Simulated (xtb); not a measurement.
# C2HF2Ge (SMILES C#[C][Ge]([F])[F]): GFN1-xTB

What is the vertical ionisation energy of C2HF2Ge at GFN1-xTB? 

The calculation is run with xtb 6.7.1.

1 further run of the same task is left out (set aside as unsound or not needed).

### 1 The system as given

C2HF2Ge: 6 atoms, total charge 0, spin state doublet. SMILES: `C#[C][Ge]([F])[F]`. Geometry: relaxed at PBE0-D4/def2-TZVP.

Bond lengths: C1–C2 1.206 Å, C2–Ge3 1.892 Å, Ge3–F4 1.728 Å, Ge3–F5 1.728 Å, C1–H6 1.067 Å. Angles: C1–C2–Ge3 171.1°, C2–Ge3–F4 108.5°, C2–Ge3–F5 108.5°, F4–Ge3–F5 104.7°, C2–C1–H6 178.2°.

### 2 Energy and gradient at GFN1-xTB

Input file mol.xyz:

```xyz
6
C2HF2Ge
C     -0.19010     0.51840     1.69290
C     -0.13140     0.20420     0.53030
Ge    -0.28960    -0.13970    -1.32310
F     -0.27660    -1.85060    -1.56510
F      1.14290     0.42410    -2.10820
H     -0.21320     0.77970     2.72700
```

The run is started by

```sh
xtb mol.xyz --gfn 1 --json --chrg 0 --uhf 1 --grad > mol.out 2> xtb.err
```

Output:

```text
* xtb version 6.7.1
[...]
          :  # basis functions                  28          :
[...]
          :  # electrons                        27          :
[...]
          :  Hamiltonian                  GFN1-xTB          :
[...]
          :  net charge                          0          :
          :  unpaired electrons                  1          :
[...]
   *** convergence criteria satisfied after 12 iterations ***
[...]
         ::                     SUMMARY                     ::
         :::::::::::::::::::::::::::::::::::::::::::::::::::::
         :: total energy             -16.632125917224 Eh    ::
         :: gradient norm              0.029445023307 Eh/a0 ::
         :: HOMO-LUMO gap              3.744986017527 eV    ::
         ::.................................................::
         :: SCC energy               -16.775369516655 Eh    ::
         :: -> electrostatic           0.050186198456 Eh    ::
         :: repulsion energy           0.144805291930 Eh    ::
         :: dispersion energy         -0.001561692500 Eh    ::
         :: halogen bond corr.         0.000000000000 Eh    ::
         :: add. restraining           0.000000000000 Eh    ::
         :: total charge               0.000000000000 e     ::
         :::::::::::::::::::::::::::::::::::::::::::::::::::::
[...]
        14        1.0000           -0.3862528             -10.5105 (HOMO)
        15                         -0.2486271              -6.7655 (LUMO)
[...]
     #   Z sym  total        # sym  WBO       # sym  WBO       # sym  WBO
 ---------------------------------------------------------------------------
     1   6 C    3.979 --     2 C    2.801     6 H    0.968     3 Ge   0.173
     2   6 C    3.926 --     1 C    2.801     3 Ge   1.019
     3  32 Ge   3.342 --     4 F    1.066     5 F    1.066     2 C    1.019
                             1 C    0.173
     4   9 F    1.186 --     3 Ge   1.066
     5   9 F    1.186 --     3 Ge   1.066
     6   1 H    0.992 --     1 C    0.968
 ---------------------------------------------------------------------------
[...]
          | TOTAL ENERGY              -16.632125917224 Eh   |
          | GRADIENT NORM               0.029445023307 Eh/α |
          | HOMO-LUMO GAP               3.744986017527 eV   |
           -------------------------------------------------
[...]
```

Standard error:

```text
normal termination of xtb
```

Run time: 0.043 s. Hardware: 1 thread of Intel Xeon Platinum 8259CL at 2.50GHz (Skylake/Cascade Lake), shared host.

### 3 The singlet cation: the energy at GFN1-xTB

Input file start.xyz:

```xyz
6
start
C     -0.19010000     0.51840000     1.69290000
C     -0.13140000     0.20420000     0.53030000
Ge    -0.28960000    -0.13970000    -1.32310000
F     -0.27660000    -1.85060000    -1.56510000
F      1.14290000     0.42410000    -2.10820000
H     -0.21320000     0.77970000     2.72700000
```

The run is started by

```sh
xtb start.xyz --gfn 1 --chrg 1 -v --scc > start.out 2> xtb.err
```

Output:

```text
* xtb version 6.7.1
[...]
          :  # basis functions                  28          :
[...]
          :  # electrons                        26          :
[...]
          :  Hamiltonian                  GFN1-xTB          :
[...]
          :  net charge                          1          :
          :  unpaired electrons                  0          :
[...]
   *** convergence criteria satisfied after 15 iterations ***
[...]
         ::                     SUMMARY                     ::
         :::::::::::::::::::::::::::::::::::::::::::::::::::::
         :: total energy             -16.122357837431 Eh    ::
         :: gradient norm              0.065564137284 Eh/a0 ::
         :: HOMO-LUMO gap              2.361888307187 eV    ::
         ::.................................................::
         :: HOMO orbital eigv.       -19.626681977863 eV    ::
         :: LUMO orbital eigv.       -17.264793670676 eV    ::
         ::.................................................::
         :: SCC energy               -16.265601436861 Eh    ::
         :: -> electrostatic           0.144094012573 Eh    ::
         :: repulsion energy           0.144805291930 Eh    ::
         :: dispersion energy         -0.001561692500 Eh    ::
         :: halogen bond corr.         0.000000000000 Eh    ::
         :: add. restraining           0.000000000000 Eh    ::
         :: total charge               1.000000000000 e     ::
         ::.................................................::
[...]
        13        2.0000           -0.7212673             -19.6267 (HOMO)
        14                         -0.6344695             -17.2648 (LUMO)
[...]
     #   Z sym  total        # sym  WBO       # sym  WBO       # sym  WBO
 ---------------------------------------------------------------------------
     1   6 C    3.933 --     2 C    2.719     6 H    0.932     3 Ge   0.240
     2   6 C    3.948 --     1 C    2.719     3 Ge   1.009     5 F    0.108
                             4 F    0.108
     3  32 Ge   3.655 --     4 F    1.192     5 F    1.192     2 C    1.009
                             1 C    0.240
     4   9 F    1.402 --     3 Ge   1.192     2 C    0.108
     5   9 F    1.402 --     3 Ge   1.192     2 C    0.108
     6   1 H    0.966 --     1 C    0.932
 ---------------------------------------------------------------------------
[...]
          | TOTAL ENERGY              -16.122357837431 Eh   |
          | GRADIENT NORM               0.065564137284 Eh/α |
          | HOMO-LUMO GAP               2.361888307187 eV   |
           -------------------------------------------------
[...]
```

Standard error:

```text
normal termination of xtb
```

Run time: 0.039 s. Hardware: 1 thread of Intel Xeon Platinum 8259CL at 2.50GHz (Skylake/Cascade Lake), shared host.

### 4 Results

At GFN1-xTB:

| quantity | value |
| --- | --- |
| doublet C2HF2Ge: total energy | -16.63213 Eh |
| doublet C2HF2Ge: dipole moment | 3.22 D |
| doublet C2HF2Ge: HOMO energy (partly filled) | -10.51 eV |
| doublet C2HF2Ge: LUMO energy | -6.77 eV |
| doublet C2HF2Ge: dispersion energy | -4.10 kJ/mol |
| doublet C2HF2Ge: largest force on an atom | 1.063 eV/Å |
| singlet cation: total energy | -16.12236 Eh |
| singlet cation: HOMO energy | -19.63 eV |
| singlet cation: LUMO energy | -17.26 eV |
| singlet cation: HOMO–LUMO gap | 2.36 eV |
| singlet cation: dispersion energy | -4.10 kJ/mol |
| vertical ionisation energy (to the singlet cation) | 13.871 eV |

Removing an electron at fixed nuclei costs 13.87 eV (320 kcal/mol). The largest force (doublet C2HF2Ge) is 1.06 eV/Å: the shape isn't a stationary point for this species at this level. Only the singlet of the ionised species was computed; a triplet could lie lower. No empirical shift is applied, and without it xTB methods put this difference several eV too high. Mulliken charges (singlet cation) run from -0.14 on F5 to +0.91 on Ge3.
